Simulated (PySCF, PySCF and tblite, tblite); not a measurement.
# C₅H₈O₂: a path driven as ring inversion, and NMR exchange

Aim: the barrier and rate of ring inversion in C₅H₈O₂ (`O=C1CCOCC1`), and what it does to NMR lines.

Computed with tblite 0.8.0 (tight binding) and PySCF 2.14.0 (DFT, with response routines of our own); each step states its level. Atoms count from 0 throughout.

### 1 The molecule as given

15 atoms, charge 0, multiplicity 1; geometry from: force field or distance geometry start.

Bonds of the start (Å): C1–C2 1.52, C1–C6 1.50, C2–C3 1.51, C2–H7 1.09, C2–H8 1.09, C3–H10 1.10, C3–H9 1.09, C3–O4 1.43, C5–C6 1.52, C5–H11 1.09, C5–H12 1.11, C6–H13 1.09, C6–H14 1.10, O0–C1 1.23, O4–C5 1.43.

### 2 GFN2-xTB relaxation, start minimum

Job settings and geometry (Å):

```
{"job": {"xc": "GFN2-xTB", "basis": "xTB", "kind": "relax"}, "charge": 0, "multiplicity": 1}
O      0.556700     2.293800     0.678400
C      0.291200     1.223200     0.133500
C      1.391200     0.238400    -0.222800
C      0.929300    -1.139900     0.168400
O     -0.347600    -1.446800    -0.388100
C     -1.369500    -0.583000     0.116700
C     -1.099500     0.856500    -0.292300
H      1.536900     0.313300    -1.304900
H      2.319300     0.505100     0.281300
H      1.637900    -1.893900    -0.186800
H      0.869700    -1.255300     1.265300
H     -2.326600    -0.919300    -0.289100
H     -1.419700    -0.688800     1.219600
H     -1.145300     0.968000    -1.379200
H     -1.828400     1.536500     0.178100
```

Command:

```console
$ OMP_NUM_THREADS=1 python ens_run.py task.json out
```

The driver reads the study from task.json and runs its stages one after another.

Log:

```text
step      E/eV     max force
  0    -623.30175    2.495
  1    -623.32982    2.925
  2    -623.37862    0.449
  3    -623.38924    0.428
  4    -623.40819    0.252
  5    -623.41044    0.161
  6    -623.41288    0.125
  7    -623.41355    0.090
  8    -623.41401    0.045
  9    -623.41427    0.049
 10    -623.41451    0.041
 11    -623.41464    0.035
 12    -623.41477    0.038
 13    -623.41496    0.053
 14    -623.41532    0.079
 15    -623.41590    0.091
 16    -623.41658    0.083
 17    -623.41710    0.054
 18    -623.41747    0.061
 19    -623.41777    0.072
 20    -623.41805    0.064
 21    -623.41831    0.043
 22    -623.41852    0.044
 23    -623.41874    0.053
 24    -623.41900    0.052
 25    -623.41927    0.037
 26    -623.41951    0.037
 27    -623.41972    0.037
 28    -623.41992    0.049
 29    -623.42008    0.043
 30    -623.42019    0.022
 31    -623.42026    0.024
 32    -623.42032    0.022
 33    -623.42038    0.032
 34    -623.42045    0.028
 35    -623.42048    0.013
 36    -623.42050    0.011
 37    -623.42051    0.008
 38    -623.42052    0.008
 39    -623.42052    0.006
 40    -623.42053    0.006
 41    -623.42053    0.005
 42    -623.42054    0.004
 43    -623.42054    0.004
 44    -623.42054    0.004
 45    -623.42054    0.003
```

Relaxing gained 0.119 eV and moved the atoms by 0.08 Å on average (rms).

### 3 Relaxed scan, ring torsion 0 driven

Job settings and geometry (Å):

```
{"job": {"xc": "GFN2-xTB", "basis": "xTB", "coordinate": [["t", [6, 1, 2, 3], 1.0]], "kind": "drive"}, "charge": 0, "multiplicity": 1}
O      0.528407     2.224706     0.855032
C      0.306784     1.258961     0.171709
C      1.362807     0.263970    -0.248802
C      0.911066    -1.144205     0.178827
O     -0.354116    -1.463664    -0.339072
C     -1.347916    -0.585293     0.121106
C     -1.069706     0.865856    -0.310779
H      1.458961     0.288309    -1.335755
H      2.321962     0.511841     0.205190
H      1.597165    -1.900588    -0.207730
H      0.898787    -1.200924     1.278254
H     -2.287719    -0.939178    -0.307577
H     -1.416852    -0.628582     1.219051
H     -1.090800     0.919072    -1.400746
H     -1.823244     1.537707     0.099380
```

Log:

```text
point  coordinate     E/eV
  0    -39.600     -623.40065
  1    -26.700     -623.35566
  2    -13.600     -623.30203
  3     -0.400     -623.25497
  4     12.900     -623.22650
  5     26.100     -623.21988
  6     39.300     -623.22825
  7     52.200     -623.25159
```

The highest point is number 5, 4.2 kcal/mol above the first.

### 4 Relaxed scan, ring torsion 3 driven

Job settings and geometry (Å):

```
{"job": {"xc": "GFN2-xTB", "basis": "xTB", "coordinate": [["t", [3, 4, 5, 6], 1.0]], "kind": "drive"}, "charge": 0, "multiplicity": 1}
O      0.739578     2.193757    -1.026215
C      0.351520     1.226989    -0.424675
C      1.274301     0.231969     0.240773
C      0.915555    -1.214357    -0.141482
O     -0.460494    -1.423081    -0.386676
C     -1.294579    -0.523002     0.302524
C     -1.113768     0.894346    -0.245409
H      2.309631     0.445194    -0.023071
H      1.158831     0.369299     1.319415
H      1.424783    -1.496586    -1.067198
H      1.251003    -1.892540     0.658514
H     -2.313951    -0.876026     0.134013
H     -1.090140    -0.554518     1.382978
H     -1.600338     0.994756    -1.217975
H     -1.562826     1.632080     0.422642
```

Log:

```text
point  coordinate     E/eV
  0     53.200     -623.25305
  1     38.900     -623.26389
  2     24.700     -623.27013
  3     10.400     -623.25882
  4     -4.000     -623.25158
  5    -18.400     -623.24879
  6    -32.700     -623.24674
  7    -46.800     -623.23338
  8    -61.300     -623.21171
```

The highest point is number 8, 1.0 kcal/mol above the first.

### 5 Nudged elastic band, leg 1

Job settings and geometry (Å):

```
{"job": {"xc": "GFN2-xTB", "basis": "xTB", "kind": "neb"}, "charge": 0, "multiplicity": 1}
O      0.528407     2.224706     0.855032
C      0.306784     1.258961     0.171709
C      1.362807     0.263970    -0.248802
C      0.911066    -1.144205     0.178827
O     -0.354116    -1.463664    -0.339072
C     -1.347916    -0.585293     0.121106
C     -1.069706     0.865856    -0.310779
H      1.458961     0.288309    -1.335755
H      2.321962     0.511841     0.205190
H      1.597165    -1.900588    -0.207730
H      0.898787    -1.200924     1.278254
H     -2.287719    -0.939178    -0.307577
H     -1.416852    -0.628582     1.219051
H     -1.090800     0.919072    -1.400746
H     -1.823244     1.537707     0.099380
```

Log:

```text
image   E - E0 / eV
  0       0.0000
  1       0.0476
  2       0.1315
  3       0.1935
  4       0.1988
  5       0.1840
  6       0.1681
```

The highest point is number 4, 4.6 kcal/mol above the first.

### 6 Saddle search, leg 1

Job settings and geometry (Å):

```
{"job": {"xc": "GFN2-xTB", "basis": "xTB", "kind": "saddle"}, "charge": 0, "multiplicity": 1}
O      0.641028     2.299944    -0.880523
C      0.318028     1.259293    -0.368233
C      1.350017     0.260184     0.110977
C      0.907161    -1.213666    -0.008756
O     -0.385961    -1.368601    -0.537387
C     -1.317816    -0.591099     0.172674
C     -1.135803     0.893201    -0.155148
H      2.264419     0.442016    -0.455665
H      1.560307     0.509519     1.155280
H      1.564554    -1.754391    -0.690984
H      0.950395    -1.703301     0.977985
H     -2.305887    -0.936725    -0.137069
H     -1.203195    -0.771891     1.252999
H     -1.667213     1.148460    -1.073482
H     -1.540033     1.527059     0.637331
```

Log:

```text
step      E/eV     max force
  0    -623.22174   0.0447
  1    -623.22186   0.1681
  2    -623.22252   0.0580
  3    -623.22259   0.0323
  4    -623.22225   0.0841
  5    -623.22247   0.0127
  6    -623.22222   0.0215
  7    -623.22201   0.0411
  8    -623.22186   0.0480
  9    -623.22180   0.0516
 10    -623.22184   0.0531
 11    -623.22204   0.0290
 12    -623.22219   0.0274
 13    -623.22221   0.0010
lowest wavenumbers (cm-1): -103.9 69.3 324.4 408.5 433.4 470.1
```

Point group C1; 1 imaginary mode, 104i cm⁻¹, carried by C2, H8, H7, O0. Steps downhill from it reached both ends.

### 7 Nudged elastic band, leg 2

Job settings and geometry (Å):

```
{"job": {"xc": "GFN2-xTB", "basis": "xTB", "kind": "neb"}, "charge": 0, "multiplicity": 1}
O      0.739578     2.193757    -1.026215
C      0.351520     1.226989    -0.424675
C      1.274301     0.231969     0.240773
C      0.915555    -1.214357    -0.141482
O     -0.460494    -1.423081    -0.386676
C     -1.294579    -0.523002     0.302524
C     -1.113768     0.894346    -0.245409
H      2.309631     0.445194    -0.023071
H      1.158831     0.369299     1.319415
H      1.424783    -1.496586    -1.067198
H      1.251003    -1.892540     0.658514
H     -2.313951    -0.876026     0.134013
H     -1.090140    -0.554518     1.382978
H     -1.600338     0.994756    -1.217975
H     -1.562826     1.632080     0.422642
```

Log:

```text
image   E - E0 / eV
  0       0.0000
  1       0.0087
  2       0.0040
  3      -0.0028
  4      -0.0112
  5      -0.0126
  6      -0.0188
```

The highest point is number 1, 0.2 kcal/mol above the first.

### 8 Saddle search, leg 2

Job settings and geometry (Å):

```
{"job": {"xc": "GFN2-xTB", "basis": "xTB", "kind": "saddle"}, "charge": 0, "multiplicity": 1}
O      0.763273     2.173863    -1.021867
C      0.365443     1.216565    -0.410778
C      1.272965     0.225038     0.276614
C      0.923821    -1.205009    -0.154158
O     -0.464490    -1.471640    -0.250389
C     -1.306809    -0.512436     0.341824
C     -1.101202     0.879300    -0.261689
H      2.315119     0.437718     0.038294
H      1.132639     0.337431     1.354695
H      1.338192    -1.397136    -1.150277
H      1.379615    -1.917151     0.549166
H     -2.319207    -0.868680     0.136760
H     -1.167348    -0.484039     1.433207
H     -1.562270     0.947427    -1.249494
H     -1.569742     1.638747     0.368092
```

Log:

```text
step      E/eV     max force
  0    -623.24373   0.0552
  1    -623.24993   0.1864
  2    -623.24783   0.0407
  3    -623.25053   0.0852
  4    -623.24940   0.0341
  5    -623.25074   0.0180
  6    -623.25093   0.0389
  7    -623.25098   0.0054
  8    -623.25100   0.0180
  9    -623.25088   0.0095
 10    -623.25078   0.0189
 11    -623.25080   0.0000
lowest wavenumbers (cm-1): -49.4 108.4 289.9 400.6 431.9 487.4
```

Point group C1; 1 imaginary mode, 49i cm⁻¹, carried by O4, C6, O0, C3. Steps downhill from it reached both ends.

### 9 Nudged elastic band, leg 3

Job settings and geometry (Å):

```
{"job": {"xc": "GFN2-xTB", "basis": "xTB", "kind": "neb"}, "charge": 0, "multiplicity": 1}
O      0.708844     2.417169    -0.386066
C      0.373676     1.275771    -0.207567
C      1.310721     0.187768     0.267026
C      0.841986    -1.178734    -0.225938
O     -0.450126    -1.529017     0.230869
C     -1.318552    -0.436593     0.461899
C     -1.032359     0.766643    -0.432710
H      2.326992     0.395567    -0.068502
H      1.310178     0.206234     1.360904
H      0.859374    -1.190517    -1.327011
H      1.508402    -1.968856     0.132059
H     -2.328988    -0.817208     0.286853
H     -1.248836    -0.127056     1.516469
H     -1.111768     0.473441    -1.483739
H     -1.753356     1.564862    -0.254876
```

Log:

```text
image   E - E0 / eV
  0       0.0000
  1       0.0202
  2       0.0244
  3       0.0452
  4       0.0465
  5      -0.0505
  6      -0.1494
```

The highest point is number 4, 1.1 kcal/mol above the first.

### 10 Saddle search, leg 3

Job settings and geometry (Å):

```
{"job": {"xc": "GFN2-xTB", "basis": "xTB", "kind": "saddle"}, "charge": 0, "multiplicity": 1}
O      0.771752     2.426964    -0.264477
C      0.429185     1.275202    -0.159326
C      1.440868     0.168093     0.035916
C      0.809199    -1.220367     0.103024
O     -0.350274    -1.198491     0.898388
C     -1.399989    -0.521892     0.254472
C     -1.038196     0.898957    -0.219758
H      2.183837     0.223322    -0.761869
H      1.960165     0.386316     0.973300
H      0.567325    -1.581599    -0.908781
H      1.490656    -1.930348     0.577012
H     -1.740106    -1.120571    -0.606193
H     -2.207797    -0.489498     0.988377
H     -1.337025     1.030171    -1.263924
H     -1.579599     1.653742     0.353840
```

Log:

```text
step      E/eV     max force
  0    -623.22467   0.0577
  1    -623.22200   0.0890
  2    -623.22199   0.1270
  3    -623.22214   0.0615
  4    -623.22222   0.0047
  5    -623.22221   0.0051
  6    -623.22221   0.0000
lowest wavenumbers (cm-1): -103.9 69.4 324.2 408.4 433.2 470.2
```

Point group C1; 1 imaginary mode, 104i cm⁻¹, carried by C6, H13, H14, O0. It was not shown to link both ends.

### 11 Saddle search, leg 3

Job settings and geometry (Å):

```
{"job": {"xc": "GFN2-xTB", "basis": "xTB", "kind": "saddle"}, "charge": 0, "multiplicity": 1}
O      0.772219     2.429968     0.110978
C      0.423230     1.285336    -0.029144
C      1.427276     0.152243    -0.047062
C      0.798343    -1.226082     0.202126
O     -0.389012    -1.125052     0.947300
C     -1.399109    -0.510331     0.189652
C     -1.034093     0.925699    -0.233221
H      1.925847     0.174414    -1.019010
H      2.182617     0.381809     0.706650
H      0.584373    -1.727874    -0.754512
H      1.469766    -1.858771     0.786135
H     -1.609086    -1.123810    -0.701529
H     -2.285402    -0.507854     0.827678
H     -1.239473     1.069770    -1.297815
H     -1.627497     1.660536     0.311773
```

Log:

```text
step      E/eV     max force
  0    -623.21171   0.0688
  1    -623.21498   0.0890
  2    -623.21666   0.3057
  3    -623.21658   0.0153
  4    -623.21818   0.0394
  5    -623.21728   0.0093
  6    -623.21820   0.0101
  7    -623.21908   0.0187
  8    -623.21989   0.0285
  9    -623.22062   0.0172
 10    -623.22140   0.0193
 11    -623.22197   0.0187
 12    -623.22215   0.0444
 13    -623.22215   0.0073
 14    -623.22221   0.0104
 15    -623.22221   0.0010
lowest wavenumbers (cm-1): -103.9 69.4 324.2 408.4 433.3 470.2
```

Point group C1; 1 imaginary mode, 104i cm⁻¹, carried by C6, H13, H14, O0. It was not shown to link both ends.

### 12 Shieldings, start: PBE0/pcSseg-1

Job settings and geometry (Å):

```
{"job": {"kind": "nmr", "xc": "PBE0", "basis": "pcSseg-1", "pop": false}, "charge": 0, "multiplicity": 1}
O      0.528407     2.224706     0.855032
C      0.306784     1.258961     0.171709
C      1.362807     0.263970    -0.248802
C      0.911066    -1.144205     0.178827
O     -0.354116    -1.463664    -0.339072
C     -1.347916    -0.585293     0.121106
C     -1.069706     0.865856    -0.310779
H      1.458961     0.288309    -1.335755
H      2.321962     0.511841     0.205190
H      1.597165    -1.900588    -0.207730
H      0.898787    -1.200924     1.278254
H     -2.287719    -0.939178    -0.307577
H     -1.416852    -0.628582     1.219051
H     -1.090800     0.919072    -1.400746
H     -1.823244     1.537707     0.099380
```

Log:

```text
coarse grid: 12568 points
cycle   1  E = -345.1346174274  dE =  1.113e+00  |g| = 8.948e-01  |ddm| = 3.400e+00
cycle   2  E = -344.7415493472  dE =  3.931e-01  |g| = 1.700e+00  |ddm| = 2.455e+00
cycle   3  E = -345.2799529354  dE = -5.384e-01  |g| = 2.005e-01  |ddm| = 1.859e+00
cycle   4  E = -345.2875317780  dE = -7.579e-03  |g| = 8.289e-02  |ddm| = 2.094e-01
cycle   5  E = -345.2886772184  dE = -1.145e-03  |g| = 2.326e-02  |ddm| = 7.247e-02
cycle   6  E = -345.2887794116  dE = -1.022e-04  |g| = 6.020e-03  |ddm| = 2.060e-02
cycle   7  E = -345.2887860584  dE = -6.647e-06  |g| = 1.038e-03  |ddm| = 4.994e-03
final grid: 121432 points
cycle   8  E = -345.3522241793  dE = -1.065e-05  |g| = 1.568e-02  |ddm| = 2.380e-02
cycle   9  E = -345.3521138327  dE =  1.103e-04  |g| = 2.900e-02  |ddm| = 2.952e-02
cycle  10  E = -345.3522688709  dE = -1.550e-04  |g| = 2.889e-03  |ddm| = 2.110e-02
cycle  11  E = -345.3522703759  dE = -1.505e-06  |g| = 3.511e-04  |ddm| = 2.077e-03
cycle  12  E = -345.3522703946  dE = -1.872e-08  |g| = 1.568e-04  |ddm| = 4.226e-04
cycle  13  E = -345.3522703997  dE = -5.129e-09  |g| = 2.399e-05  |ddm| = 1.558e-04
cycle  14  E = -345.3522703999  dE = -1.169e-10  |g| = 6.103e-06  |ddm| = 2.864e-05
converged SCF energy = -345.3522703999

GIAO shielding tensors (ppm)
atom      isotropic    diamagn.    paramagn.     s11        s22        s33       span
  0 O     -338.355     397.846    -736.201   -920.038   -410.639    315.611   1235.648
  1 C      -23.125     248.436    -271.561   -110.463    -69.316    110.403    220.865
  2 C      139.157     252.542    -113.385    121.871    134.243    161.359     39.488
  3 C      113.400     245.052    -131.652     79.867     95.596    164.738     84.870
  4 O      278.573     395.911    -117.339    226.857    292.949    315.912     89.055
  5 C      113.400     245.050    -131.650     79.878     95.591    164.730     84.851
  6 C      139.167     252.546    -113.379    121.884    134.252    161.364     39.479
  7 H       29.084      30.400      -1.315     26.623     27.553     33.078      6.455
  8 H       29.697      30.350      -0.653     26.498     27.995     34.598      8.099
  9 H       27.193      28.585      -1.392     22.643     26.429     32.509      9.866
 10 H       28.045      29.848      -1.804     23.008     27.998     33.128     10.120
 11 H       27.194      28.585      -1.391     22.644     26.428     32.509      9.865
 12 H       28.043      29.846      -1.802     23.008     27.995     33.127     10.118
 13 H       29.085      30.400      -1.315     26.624     27.552     33.079      6.454
 14 H       29.698      30.349      -0.651     26.498     27.996     34.599      8.101
```

Wall time 17 s (1 thread of Arm Neoverse V2, shared host); peak memory 0.75 GiB.

This run: HOMO -7.20 eV, LUMO -0.57 eV; dipole 1.78 D.

### 13 Shieldings, saddle of leg 1: PBE0/pcSseg-1

Job settings and geometry (Å):

```
{"job": {"kind": "nmr", "xc": "PBE0", "basis": "pcSseg-1", "pop": false}, "charge": 0, "multiplicity": 1}
O      0.637103     2.410368    -0.580342
C      0.312122     1.290702    -0.275101
C      1.353084     0.245536     0.072457
C      0.898078    -1.225448    -0.014404
O     -0.411700    -1.397402    -0.494759
C     -1.321631    -0.581743     0.202584
C     -1.140953     0.878211    -0.205813
H      2.217158     0.425691    -0.568885
H      1.669103     0.477302     1.093741
H      1.532329    -1.782626    -0.706422
H      0.978702    -1.692400     0.980909
H     -2.320057    -0.936836    -0.061522
H     -1.180218    -0.700997     1.287783
H     -1.556212     1.038801    -1.204450
H     -1.666909     1.550841     0.474225
```

Log:

```text
coarse grid: 12568 points
cycle   1  E = -345.1208075080  dE =  1.111e+00  |g| = 9.130e-01  |ddm| = 3.428e+00
cycle   2  E = -344.6853509863  dE =  4.355e-01  |g| = 1.768e+00  |ddm| = 2.742e+00
cycle   3  E = -345.2729032979  dE = -5.876e-01  |g| = 2.034e-01  |ddm| = 2.097e+00
cycle   4  E = -345.2806364634  dE = -7.733e-03  |g| = 8.734e-02  |ddm| = 2.277e-01
cycle   5  E = -345.2819161215  dE = -1.280e-03  |g| = 2.385e-02  |ddm| = 7.774e-02
cycle   6  E = -345.2820228658  dE = -1.067e-04  |g| = 6.187e-03  |ddm| = 2.116e-02
cycle   7  E = -345.2820298458  dE = -6.980e-06  |g| = 1.080e-03  |ddm| = 4.977e-03
final grid: 121432 points
cycle   8  E = -345.3452929164  dE = -1.187e-05  |g| = 1.589e-02  |ddm| = 2.837e-02
cycle   9  E = -345.3451790740  dE =  1.138e-04  |g| = 2.944e-02  |ddm| = 3.166e-02
cycle  10  E = -345.3453386897  dE = -1.596e-04  |g| = 2.940e-03  |ddm| = 2.312e-02
cycle  11  E = -345.3453402663  dE = -1.577e-06  |g| = 3.821e-04  |ddm| = 2.149e-03
cycle  12  E = -345.3453402891  dE = -2.274e-08  |g| = 1.615e-04  |ddm| = 4.928e-04
cycle  13  E = -345.3453402945  dE = -5.411e-09  |g| = 2.312e-05  |ddm| = 1.686e-04
cycle  14  E = -345.3453402946  dE = -1.106e-10  |g| = 5.547e-06  |ddm| = 3.082e-05
converged SCF energy = -345.3453402946

GIAO shielding tensors (ppm)
atom      isotropic    diamagn.    paramagn.     s11        s22        s33       span
  0 O     -347.938     397.422    -745.360   -953.263   -441.235    350.683   1303.945
  1 C      -23.472     247.363    -270.835   -108.660    -67.102    105.346    214.006
  2 C      147.357     253.028    -105.670    133.846    139.131    169.096     35.251
  3 C      119.791     242.328    -122.536     92.502     98.272    168.600     76.099
  4 O      302.140     395.848     -93.708    246.535    313.889    345.996     99.461
  5 C      118.808     245.869    -127.061     91.739     97.976    166.710     74.971
  6 C      144.588     252.123    -107.535    133.459    139.603    160.703     27.244
  7 H       29.058      30.181      -1.123     24.782     28.699     33.693      8.911
  8 H       29.373      30.221      -0.848     25.631     28.693     33.795      8.164
  9 H       27.345      28.579      -1.234     22.569     26.570     32.896     10.327
 10 H       27.590      29.090      -1.500     22.464     27.755     32.551     10.087
 11 H       27.439      28.693      -1.254     23.095     26.459     32.763      9.668
 12 H       28.086      30.253      -2.167     24.161     27.342     32.755      8.594
 13 H       29.138      29.734      -0.596     25.327     28.423     33.664      8.337
 14 H       29.536      29.800      -0.264     25.977     28.218     34.412      8.435
```

It took 17 s on 1 thread of Arm Neoverse V2, shared host; peak memory 0.76 GiB.

In short: HOMO -7.24 eV, LUMO -0.58 eV; dipole 2.42 D.

[end of part 1 of 2]
